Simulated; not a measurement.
**Ga4AsN3: the cell at several levels of theory**

How does the equilibrium cell of an ordered 8-atom cell of Ga4AsN3 on the wurtzite lattice (Cm) depend on the functional? It is relaxed with PBE and r2SCAN. This is a trial cell built on a prototype, not taken from a measured structure, and it needn't be the compound's ground state.

Program: an electronic-structure code. PAW datasets, plane waves, zero pressure. No spin polarisation and no zero-point or thermal motion; the cell was built from a prototype and may be hypothetical.

### Step 1. The structure to begin with

This is the cell as the run starts from it, not yet at rest; its lengths are not the crystal's.

It is monoclinic, Cm (No. 8); a = 11.824 Å, b = 3.198 Å, c = 5.540 Å, β = 117.9° in the conventional setting, 11.57 Å³ an atom. Near N stand 4 Ga at 1.96 Å; near Ga stand 3 N at 1.96 Å and 1 As at 1.96 Å; near Ga stand 4 N at 1.96 Å.

The structure in full:

```cif
data_structure
_symmetry_space_group_name_H-M 'P 1'
_symmetry_Int_Tables_number 1
_cell_length_a 6.1246
_cell_length_b 6.1246
_cell_length_c 5.5399
_cell_angle_alpha 116.889
_cell_angle_beta 116.889
_cell_angle_gamma 30.273
_cell_volume 92.55
loop_
_atom_site_label
_atom_site_type_symbol
_atom_site_fract_x
_atom_site_fract_y
_atom_site_fract_z
_atom_site_occupancy
N1 N 0.00000 0.00000 0.66667 1
N2 N 0.75000 0.75000 0.08333 1
Ga1 Ga 0.18750 0.18750 0.85417 1
Ga2 Ga 0.93750 0.93750 0.27083 1
N3 N 0.50000 0.50000 0.16667 1
As1 As 0.25000 0.25000 0.58333 1
Ga3 Ga 0.68750 0.68750 0.35417 1
Ga4 Ga 0.43750 0.43750 0.77083 1
```

### Step 2. Relaxation with PBE

Contents of input.yaml:

```yaml
crystal:
  lattice:
    - [5.9121293561, -1.5992310282, 0.0]
    - [5.9121293561, 1.5992310282, 0.0]
    - [-2.5955520195, 0.0, 4.8942403184]
  atoms:
    - { symbol: "N", position: [1.0, 1.0, 0.6666666667] }
    - { symbol: "N", position: [0.75, 0.75, 0.0833333333] }
    - { symbol: Ga, position: [0.1875, 0.1875, 0.8541666667] }
    - { symbol: Ga, position: [0.9375, 0.9375, 0.2708333333] }
    - { symbol: "N", position: [0.5, 0.5, 0.1666666667] }
    - { symbol: As, position: [0.25, 0.25, 0.5833333333] }
    - { symbol: Ga, position: [0.6875, 0.6875, 0.3541666667] }
    - { symbol: Ga, position: [0.4375, 0.4375, 0.7708333333] }
kpoints:
  mp_grid: { grid: [8, 8, 6] }
hamiltonian:
  xc: pbe
scf:
  occupations: { method: fermi_dirac, width: 0.02 }
relax:
  f_tol: 0.005
  cell: {}
output:
  write_density: true
  write_potential: true
  elf: true
  volumetric_format: npy
```

Run with:

```sh
> dft run input.yaml --threads 4 --pin off --max-ram 6451MiB --backend cpu --events-out ev --progress --plain --runs-dir out
```

The runs that follow: Relaxing with r2SCAN.

Q: Predict the outcome of this session. Wanted: for each run, a; b; c; β; volume; space group; SCF geometries.

**Answer**, as computed:

```
 level   a (Å)  b (Å)  c (Å)    β (°)  volume (Å³/atom)  space group  SCF geometries
   PBE  12.778  3.391  5.986  117.435            14.388           Cm              14
r2SCAN  12.576  3.376  5.883  117.391            13.861           Cm               7
```

In words: The first relaxation changed the volume by +24.4 % from the start. The volume runs from r2SCAN (least) to PBE (most), a spread of 3.8 %, or 1.3 % in length if all axes shared it alike. The meshes differ: PBE 8×8×6, r2SCAN 8×8×4.

Wall time of the runs with 8 atoms in the input: r2SCAN relaxation, 69 s; PBE relaxation, 1.9 min. They ran on 4 threads of Intel Xeon Platinum 8581C (Emerald Rapids). Each time covers all that its run computed. The hosts were shared, so the times are rough. The program was a development build.
